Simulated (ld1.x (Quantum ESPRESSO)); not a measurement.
# Pseudopotential generation for terbium: PAW, PBE

Aim: build the potential from the settings below, then test how well it stands in for the atom: other configurations, scattering, ghost states and the plane-wave cutoff that it needs.

The numbers are computed with ld1.x (Quantum ESPRESSO) 7.5 (PBE, scalar-relativistic, spin-unpolarised reference atom).

15 further runs of the same task are left out: 9 that didn't finish, 6 set aside as unsound or not needed.

## (1) The atom and the settings

Typed settings, in words:

```
element                 : terbium (Tb, Z = 65)
type                    : PAW
frozen core             : [Kr] 4d10
valence charge          : 19
reference configuration : 4f9 5s2 5p6 5d0 6s2 6p0
partial waves           : 5s (bound): rcut 1.70, rcutus 1.85 bohr; 6s (bound): rcut 1.70, rcutus 1.85 bohr; 5p (bound): rcut 2.15, rcutus 2.35 bohr; 6p (bound, empty): rcut 2.15, rcutus 2.35 bohr; 5d (bound, empty): rcut 1.95, rcutus 2.75 bohr; 5d channel at 0.75 Ry: rcut 1.95, rcutus 2.75 bohr; 4f (bound): rcut 0.95, rcutus 1.20 bohr; 4f channel at 5.15 Ry: rcut 0.95, rcutus 1.20 bohr
local potential         : all-electron potential smoothed inside 2.10 bohr (lloc = -1)
core correction         : Bessel-smoothed model core inside 0.85 bohr
augmentation charge     : PSQ, inside the norm-conserving radii
```

An earlier all-electron run gives the scale for the radii.

All-electron outer shells of the reference configuration (PBE, scalar-relativistic, ld1.x):

```
shell  level (eV)  outermost node (bohr)  outermost maximum (bohr)
   4p     -280.37                   0.28                      0.53
   4d     -146.92                   0.26                      0.55
   5s      -47.48                   0.64                      1.18
   5p      -24.83                   0.69                      1.35
   6s       -3.70                   1.60                      3.54
   4f       -3.03                      –                      0.56
   5d       -1.30                   0.78                      2.12
   6p       -1.17                   1.96                      4.83
```

## (2) Generating the potential

Input file Tb.in:

```
 &input
   title='Tb', zed=65., rel=1, dft='PBE', iswitch=3,
   config='[Xe] 4f9 5d0 6s2 6p0',
   nld=4, rlderiv=3.00, eminld=-5.0, emaxld=5.0, deld=0.02
 /
 &inputp
   pseudotype=3, lpaw=.true., tm=.true., lloc=-1, rcloc=2.10,
   nlcc=.true., new_core_ps=.true., rcore=0.85,
   which_augfun='PSQ', rmatch_augfun_nc=.true.,
   file_pseudopw='Tb.UPF', file_wfcaegen='ae.wfc', file_wfcncgen='nc.wfc', file_beta='beta', file_chi='chi', file_wfcusgen='us.wfc'
 /
8
5S  1  0   2.00   0.00  1.70  1.85  0.0
6S  2  0   2.00   0.00  1.70  1.85  0.0
5P  2  1   6.00   0.00  2.15  2.35  0.0
6P  3  1   0.00   0.00  2.15  2.35  0.0
5D  3  2   0.00   0.00  1.95  2.75  0.0
5D  3  2   0.00   0.75  1.95  2.75  0.0
4F  4  3   9.00   0.00  0.95  1.20  0.0
4F  4  3   0.00   5.15  0.95  1.20  0.0
 &test
   configts(1)='4f9 5s2 5p6 5d0 6s2 6p0'
 /
```

Started as:

```bash
$ ld1.x < Tb.in > Tb.out
```

The output, Tb.out (without the banner and most projector matrices):

```text
     Program LD1 v.7.5
     --------------------------- All-electron run ----------------------------

     Tb
     scalar relativistic calculation

     atomic number is 65.00
     dft =PBE   lsd =0 sic =0 latt =0  beta=0.20 tr2=1.0E-14
     Exchange-correlation= PBE
                           (   1   4   3   4   0   0   0)
     mesh =1263 r(mesh) =  99.54529 a.u. xmin = -7.00 dx = 0.01250
     1 Ry =  13.60569312 eV, c = 137.03599908

     n l     nl                  e(Ry)          e(Ha)          e(eV)
     1 0     1S 1( 2.00)     -3811.8057     -1905.9029    -51862.2592
     2 0     2S 1( 2.00)      -631.8709      -315.9354     -8597.0414
     2 1     2P 1( 6.00)      -561.4285      -280.7143     -7638.6239
     3 0     3S 1( 2.00)      -140.1452       -70.0726     -1906.7726
     3 1     3P 1( 6.00)      -118.4253       -59.2126     -1611.2582
     4 0     4S 1( 2.00)       -27.7556       -13.8778      -377.6348
     4 1     4P 1( 6.00)       -20.6065       -10.3033      -280.3658
     3 2     3D 1(10.00)       -90.1443       -45.0722     -1226.4764
     5 0     5S 1( 2.00)        -3.4900        -1.7450       -47.4834
     5 1     5P 1( 6.00)        -1.8249        -0.9125       -24.8292
     4 2     4D 1(10.00)       -10.7983        -5.3992      -146.9188
     4 3     4F 1( 9.00)        -0.2226        -0.1113        -3.0293
     5 2     5D 1( 0.00)        -0.0956        -0.0478        -1.3001
     6 0     6S 1( 2.00)        -0.2723        -0.1361        -3.7045
     6 1     6P 1( 0.00)        -0.0861        -0.0431        -1.1719

     final scf error:  9.3E-15 reached in  29 iterations

     Etot =  -23417.890058 Ry,  -11708.945029 Ha, -318616.625721 eV

     Ekin =   25206.987023 Ry,   12603.493512 Ha,  342958.529995 eV
     Encl =  -57232.422066 Ry,  -28616.211033 Ha, -778686.771319 eV
     Eh   =    9119.289929 Ry,    4559.644965 Ha,  124074.260275 eV
     Exc  =    -511.744945 Ry,    -255.872472 Ha,   -6962.644673 eV

     normalization and overlap integrals

     s(1S/1S) =  1.000000  <r> =   0.0215  <r2> =    0.0006  r(max) =   0.0136
     s(2S/2S) =  1.000000  <r> =   0.0915  <r2> =    0.0099  r(max) =   0.0772
     s(2P/2P) =  1.000000  <r> =   0.0809  <r2> =    0.0080  r(max) =   0.0632
     s(3S/3S) =  1.000000  <r> =   0.2393  <r2> =    0.0655  r(max) =   0.2205
     s(3P/3P) =  1.000000  <r> =   0.2381  <r2> =    0.0657  r(max) =   0.2150
     s(4S/4S) =  1.000000  <r> =   0.5414  <r2> =    0.3309  r(max) =   0.5031
     s(4P/4P) =  1.000000  <r> =   0.5736  <r2> =    0.3743  r(max) =   0.5289
     s(3D/3D) =  1.000000  <r> =   0.2165  <r2> =    0.0551  r(max) =   0.1761
     s(5S/5S) =  1.000000  <r> =   1.3267  <r2> =    1.9829  r(max) =   1.1772
     s(5P/5P) =  1.000000  <r> =   1.5733  <r2> =    2.8232  r(max) =   1.3507
     s(4D/4D) =  1.000000  <r> =   0.6238  <r2> =    0.4517  r(max) =   0.5491
     s(4F/4F) =  1.000000  <r> =   0.9101  <r2> =    1.1651  r(max) =   0.5561
     s(5D/5D) =  1.000000  <r> =   3.4626  <r2> =   15.4701  r(max) =   2.1183
     s(6S/6S) =  1.000000  <r> =   4.1636  <r2> =   19.7612  r(max) =   3.5364
     s(6P/6P) =  1.000000  <r> =   5.9742  <r2> =   41.2636  r(max) =   4.8337

     ------------------------ End of All-electron run ------------------------

     --------------------- Generating PAW atomic setup --------------------

      Generating local potential from pseudized AE potential:
      Matching radius rcloc =   2.1000

      Local pseudo, rcloc= 2.118 Estimated cut-off energy=     5.59 Ry

      Computing core charge for nlcc:

       r > 0.85 : true rho core
      Core charge pseudized with two Bessel functions
      Integrated core pseudo-charge :  24.90
      Wfc-us  5S rcutus= 1.869  Estimated cut-off energy=    15.20 Ry
      Wfc-us  6S rcutus= 1.869  Estimated cut-off energy=    28.89 Ry
      Wfc-us  5P rcutus= 2.341  Estimated cut-off energy=    15.38 Ry
      Wfc-us  6P rcutus= 2.341  Estimated cut-off energy=    27.76 Ry
      Wfc-us  5D rcutus= 2.720  Estimated cut-off energy=    15.21 Ry
      Wfc-us  5D rcutus= 2.720  Estimated cut-off energy=    19.83 Ry
      Wfc-us  4F rcutus= 1.192  Estimated cut-off energy=   111.07 Ry
      Wfc-us  4F rcutus= 1.192  Estimated cut-off energy=    94.43 Ry

     Required augmentation: PSQ   radius:    2.750000

     Q pseudized with Bessel functions
     Expected ecutrho=     785.1088 due to l1=  3   l2=  3

     Estimated PAW energy = -728.466352 Ryd

     The PAW screened D coefficients
     5.69904     1.74591     0.00000     0.00000     0.00000     0.00000
     0.00000     0.00000
     1.74591     0.52688     0.00000     0.00000     0.00000     0.00000
     0.00000     0.00000
     0.00000     0.00000     0.26142     0.31262     0.00000     0.00000
     0.00000     0.00000
     0.00000     0.00000     0.31262     0.08392     0.00000     0.00000
     0.00000     0.00000
     0.00000     0.00000     0.00000     0.00000     0.00669     0.02596
     0.00000     0.00000
     0.00000     0.00000     0.00000     0.00000     0.02596     0.04929
     0.00000     0.00000
     0.00000     0.00000     0.00000     0.00000     0.00000     0.00000
    -5.56885    -0.34521
     0.00000     0.00000     0.00000     0.00000     0.00000     0.00000
    -0.34521     0.71632

     The PAW descreened D coefficients (US)
    -0.89428    -0.44485     0.00000     0.00000     0.00000     0.00000
     0.00000     0.00000
    -0.44485    -0.14549     0.00000     0.00000     0.00000     0.00000
     0.00000     0.00000
     0.00000     0.00000     0.74986     5.73044     0.00000     0.00000
     0.00000     0.00000
     0.00000     0.00000     5.73044    -0.34993     0.00000     0.00000
     0.00000     0.00000
     0.00000     0.00000     0.00000     0.00000    -0.03541     0.04825
     0.00000     0.00000
     0.00000     0.00000     0.00000     0.00000     0.04825     0.10513
     0.00000     0.00000
     0.00000     0.00000     0.00000     0.00000     0.00000     0.00000
    -1.20851     2.88749
     0.00000     0.00000     0.00000     0.00000     0.00000     0.00000
     2.88749     3.39679

     ------------------- End of pseudopotential generation -------------------

     [... the all-electron block is printed once more ...]


     Computing logarithmic derivative in   2.98734
     Computing logarithmic derivative in   2.98734
     Computing the partial wave expansion
     R is outside the sphere for l=    0 j= 0.00
     R is outside the sphere for l=    0 j= 0.00
     R is outside the sphere for l=    1 j= 0.00
     R is outside the sphere for l=    1 j= 0.00
     R is outside the sphere for l=    2 j= 0.00
     R is outside the sphere for l=    2 j= 0.00
     R is outside the sphere for l=    3 j= 0.00
     R is outside the sphere for l=    3 j= 0.00

     ---------------------- Testing the pseudopotential ----------------------

     Tb
     scalar relativistic calculation

     atomic number is 65.00   valence charge is 19.00
     dft = SLA  PW   PBX  PBC   lsd =0 sic =0 latt =0  beta=0.20 tr2=1.0E-14
     mesh =1263 r(mesh) =  99.54529 xmin = -7.00 dx = 0.01250

     n l     nl             e AE (Ry)        e PS (Ry)    De AE-PS (Ry)
     4 3     4F   1( 9.00)       -0.22265       -0.22279        0.00014
     1 0     5S   1( 2.00)       -3.48997       -3.49008        0.00011
     2 1     5P   1( 6.00)       -1.82491       -1.82501        0.00010
     3 2     5D   1( 0.00)       -0.09556       -0.09561        0.00005
     2 0     6S   1( 2.00)       -0.27228       -0.27231        0.00004
     3 1     6P   1( 0.00)       -0.08613       -0.08616        0.00003

     eps = 3.9E-16  iter = 13

     Etot =  -23417.890058 Ry,  -11708.945029 Ha, -318616.625721 eV
     Etotps =  -728.466361 Ry,    -364.233181 Ha,   -9911.289763 eV

     Ekin =     492.767323 Ry,     246.383661 Ha,    6704.440976 eV
     Encl =    -953.920306 Ry,    -476.960153 Ha,  -12978.746950 eV
     Ehrt =     244.431379 Ry,     122.215689 Ha,    3325.658327 eV
     Ecxc =    -511.744757 Ry,    -255.872378 Ha,   -6962.642116 eV
     (Ecc =     -90.655848 Ry,     -45.327924 Ha,   -1233.435642 eV)

     ---------------------- End of pseudopotential test ----------------------
```

Run time: 2.2 s. Hardware: 1 thread of Neoverse-V1, shared host. (Generation and the later configuration tests together.)

All-electron and pseudo partial waves u(r) = r·R(r), from the program's wave files:

| r (bohr) | 6p AE | 6p PS | 4f AE | 4f PS |
| --- | --- | --- | --- | --- |
| 0.138 | -0.0538 | -0.0130 | 0.1820 | 0.0034 |
| 0.275 | 0.0033 | -0.0492 | 0.6609 | 0.0469 |
| 0.413 | 0.0959 | -0.1022 | 0.9780 | 0.1881 |
| 0.550 | 0.0729 | -0.1617 | 1.0658 | 0.4227 |
| 0.688 | -0.0071 | -0.2177 | 1.0212 | 0.6650 |
| 0.825 | -0.0865 | -0.2600 | 0.9245 | 0.8021 |
| 0.963 | -0.1427 | -0.2826 | 0.8153 | 0.7985 |
| 1.100 | -0.1707 | -0.2824 | 0.7119 | 0.7121 |
| 1.238 | -0.1745 | -0.2608 | 0.6184 | 0.6184 |
| 1.375 | -0.1597 | -0.2224 | 0.5373 | 0.5373 |
| 1.513 | -0.1316 | -0.1727 | 0.4666 | 0.4666 |
| 1.650 | -0.0952 | -0.1187 | 0.4064 | 0.4064 |
| 1.788 | -0.0536 | -0.0645 | 0.3545 | 0.3545 |
| 1.925 | -0.0101 | -0.0138 | 0.3104 | 0.3104 |
| 2.062 | 0.0338 | 0.0331 | 0.2727 | 0.2727 |
| 2.200 | 0.0771 | 0.0771 | 0.2401 | 0.2401 |
| 2.338 | 0.1187 | 0.1187 | 0.2121 | 0.2121 |
| 2.475 | 0.1578 | 0.1578 | 0.1882 | 0.1882 |
| 2.613 | 0.1946 | 0.1946 | 0.1674 | 0.1674 |
| 2.750 | 0.2285 | 0.2285 | 0.1495 | 0.1495 |
| 2.888 | 0.2599 | 0.2599 | 0.1339 | 0.1339 |
| 3.025 | 0.2885 | 0.2885 | 0.1203 | 0.1203 |
| 3.162 | 0.3144 | 0.3144 | 0.1085 | 0.1085 |
| 3.300 | 0.3380 | 0.3380 | 0.0980 | 0.0980 |
| 3.438 | 0.3591 | 0.3591 | 0.0888 | 0.0888 |
| 3.575 | 0.3775 | 0.3775 | 0.0807 | 0.0807 |

## (3) Testing the new file in other configurations

Input file Tb.test.in:

```
 &input
   title='Tb', zed=65., rel=1, dft='PBE', iswitch=2,
   config='[Xe] 4f9 5d0 6s2 6p0'
 /
 &test
   file_pseudo='Tb.UPF', nconf=8,
   configts(1)='4f9 5s2 5p6 5d0 6s2 6p0',
   configts(2)='4f9 5s2 5p6 5d0 6s1 6p0',
   configts(3)='4f9 5s2 5p6 5d0 6s0 6p0',
   configts(4)='4f8 5s2 5p6 5d0 6s0 6p0',
   configts(5)='4f9 5s2 5p6 5d0 6s0 6p1',
   configts(6)='4f7 5s2 5p6 5d0 6s0 6p0',
   configts(7)='4f9 5s2 5p6 5d0 6s1.5 6p0',
   configts(8)='4f9 5s1 5p6 5d0 6s2 6p0'
 /
```

Started as:

```bash
$ ld1.x < Tb.test.in > Tb.test.out
```

Tb.test.out, the pseudopotential blocks:

```text
     ---------------------- Testing the pseudopotential ----------------------

     Tb
     scalar relativistic calculation

     atomic number is 65.00   valence charge is 19.00
     dft =SLA  PW   PBX  PBC   lsd =0 sic =0 latt =0  beta=0.20 tr2=1.0E-14
     mesh =1263 r(mesh) =  99.54529 xmin = -7.00 dx = 0.01250

     n l     nl             e AE (Ry)        e PS (Ry)    De AE-PS (Ry)
     4 3     4F   1( 9.00)       -0.22265       -0.22279        0.00014
     1 0     5S   1( 2.00)       -3.48997       -3.49008        0.00011
     2 1     5P   1( 6.00)       -1.82491       -1.82501        0.00010
     3 2     5D   1( 0.00)       -0.09556       -0.09561        0.00005
     2 0     6S   1( 2.00)       -0.27228       -0.27231        0.00004
     3 1     6P   1( 0.00)       -0.08613       -0.08616        0.00003

     eps = 3.7E-16  iter = 13

     Etot =  -23417.890058 Ry,  -11708.945029 Ha, -318616.625721 eV
     Etotps =  -728.466361 Ry,    -364.233181 Ha,   -9911.289763 eV

     Ekin =     492.767323 Ry,     246.383661 Ha,    6704.440976 eV
     Encl =    -953.920306 Ry,    -476.960153 Ha,  -12978.746950 eV
     Ehrt =     244.431379 Ry,     122.215689 Ha,    3325.658327 eV
     Ecxc =    -511.744757 Ry,    -255.872378 Ha,   -6962.642116 eV
     (Ecc =     -90.655848 Ry,     -45.327924 Ha,   -1233.435642 eV)

     ---------------------- End of pseudopotential test ----------------------

     ---------------------- Testing the pseudopotential ----------------------

     Tb
     [...]
     n l     nl             e AE (Ry)        e PS (Ry)    De AE-PS (Ry)
     4 3     4F   1( 9.00)       -0.68946       -0.68923       -0.00023
     1 0     5S   1( 2.00)       -3.96157       -3.96147       -0.00009
     2 1     5P   1( 6.00)       -2.29533       -2.29524       -0.00008
     3 2     5D   1( 0.00)       -0.51132       -0.51127       -0.00006
     2 0     6S   1( 1.00)       -0.64230       -0.64229       -0.00001
     3 1     6P   1( 0.00)       -0.39677       -0.39674       -0.00003

     eps = 1.5E-15  iter = 20

     Etot =  -23417.437082 Ry,  -11708.718541 Ha, -318610.462666 eV
     Etotps =  -728.013183 Ry,    -364.006591 Ha,   -9905.123957 eV
     dEtot_ae =       0.452976 Ry
     dEtot_ps =       0.453178 Ry,   Delta E=      -0.000202 Ry

     [...]
     ---------------------- End of pseudopotential test ----------------------

     ---------------------- Testing the pseudopotential ----------------------

     Tb
     [...]
     n l     nl             e AE (Ry)        e PS (Ry)    De AE-PS (Ry)
     4 3     4F   1( 9.00)       -1.23653       -1.23751        0.00098
     1 0     5S   1( 2.00)       -4.51437       -4.51533        0.00096
     2 1     5P   1( 6.00)       -2.84375       -2.84447        0.00072
     3 2     5D   1( 0.00)       -0.99868       -0.99894        0.00025
     2 0     6S   1( 0.00)       -1.05344       -1.05365        0.00021
     3 1     6P   1( 0.00)       -0.73916       -0.73921        0.00005

     eps = 1.4E-15  iter = 19

     Etot =  -23416.590081 Ry,  -11708.295041 Ha, -318598.938634 eV
     Etotps =  -727.165823 Ry,    -363.582911 Ha,   -9893.595034 eV
     dEtot_ae =       1.299977 Ry
     dEtot_ps =       1.300539 Ry,   Delta E=      -0.000562 Ry

     [...]
     ---------------------- End of pseudopotential test ----------------------
```

5 tests gave no usable energy difference (4f8 5s2 5p6 5d0 6s0 6p0; 4f9 5s2 5p6 5d0 6s0 6p1; 4f7 5s2 5p6 5d0 6s0 6p0; 4f9 5s2 5p6 5d0 6s1.5 6p0; others); the test run stopped with "negative rho".

Excitation and ionisation energies from 4f9 5s2 5p6 5d0 6s2 6p0, with the error of the potential.

| valence configuration | charge | ΔE all-electron (eV) | error AE − PS (meV) |
| --- | --- | --- | --- |
| 4f9 5s2 5p6 5d0 6s1 6p0 | +1 | 6.163 | -2.7 |
| 4f9 5s2 5p6 5d0 6s0 6p0 | +2 | 17.687 | -7.6 |

## (4) Scattering by logarithmic derivatives

Taken from the files of the generation run. The phase is arctan(r·u′/u) with u = r·R, unwrapped, with energies in Ry. A pole is an energy at which the radial function vanishes at the test radius. The pseudo phase is shifted by a multiple of π to meet the all-electron one at the reference energy. Levels narrower than the energy grid can be missing from the poles. Left out: p, where the overlap operator is not positive , so their phases aren't trusted. The last column is the largest difference on the grid between −1 and +1 Ry.

```tsv
channel	radius (bohr)	reference (Ry)	poles AE	poles PS	window around the reference with phases within 0.05 rad (Ry)	largest difference near zero (rad)
s	2.99	-0.27	-3.45, 2.32	-3.45, 2.10	below 2.7	0.009
d	2.99	-0.10	0.68	0.68	below 2.9	0.000
f	2.99	-0.22	-0.19, 3.42	-0.19, 3.43	the whole range	0.006
```

Phases (rad) along the scan:

| E (Ry) | s AE | s PS | d AE | d PS |
| --- | --- | --- | --- | --- |
| -5.00 | 1.402 | 1.402 | 1.419 | 1.419 |
| -4.48 | 1.386 | 1.386 | 1.410 | 1.410 |
| -3.96 | 1.355 | 1.355 | 1.399 | 1.399 |
| -3.44 | -1.599 | -1.599 | 1.386 | 1.386 |
| -2.92 | -1.766 | -1.766 | 1.369 | 1.369 |
| -2.40 | -1.805 | -1.806 | 1.345 | 1.345 |
| -1.88 | -1.852 | -1.852 | 1.311 | 1.311 |
| -1.36 | -1.924 | -1.924 | 1.253 | 1.253 |
| -0.84 | -2.064 | -2.064 | 1.124 | 1.124 |
| -0.32 | -2.454 | -2.454 | 0.530 | 0.529 |
| 0.20 | -3.637 | -3.641 | -1.261 | -1.261 |
| 0.72 | -4.337 | -4.344 | -1.584 | -1.584 |
| 1.24 | -4.549 | -4.559 | -1.714 | -1.714 |
| 1.76 | -4.647 | -4.663 | -1.840 | -1.840 |
| 2.28 | -4.708 | -4.737 | -2.071 | -2.075 |
| 2.80 | -4.756 | -4.815 | -2.883 | -2.924 |
| 3.32 | -4.800 | -4.974 | -4.105 | -4.136 |
| 3.84 | -4.850 | -6.598 | -4.441 | -4.457 |
| 4.36 | -4.919 | -7.669 | -4.565 | -4.578 |
| 4.88 | -5.041 | -7.793 | -4.633 | -4.645 |

## (5) Cutoff and ghost test in a Bessel basis

A separate test, outside the generator: the pseudo-atom's Hamiltonian at the reference potential is diagonalised in spherical Bessel functions j_l(qr) that vanish at 20 bohr, with q² up to the cutoff.

No cutoffs are read. The overlap operator is not positive in p (lowest eigenvalue -0.130), so the test is not defined there. The ghost test is not conclusive.

## (6) Outcome

| quantity | value |
| --- | --- |
| cutoffs | not determined |
| bound ghosts | not determined |
| largest test error (AE − PS) | -7.6 meV, for 4f9 5s2 5p6 5d0 6s0 6p0 (5 tests unsolved) |
| largest phase difference near zero energy, channels read | 0.009 rad |
| lowest eigenvalue of the overlap (Bessel basis) | -0.130 (p) |
| density cutoff estimated by the generator | 785 Ry |

In words: The overlap operator is not positive definite in p, so a plane-wave run would break down once the basis is large enough. The worst unpolarised test, 4f9 5s2 5p6 5d0 6s0 6p0, is off by 7.6 meV on 17.7 eV; by total energies transferability rates as good where solved. The test run broke off, so later configurations gave nothing; the verdict rests on few tests. No cutoffs are read. Ghosts could not be judged. Near zero energy the phases of the channels with partial waves that could be evaluated agree within 0.009 rad.
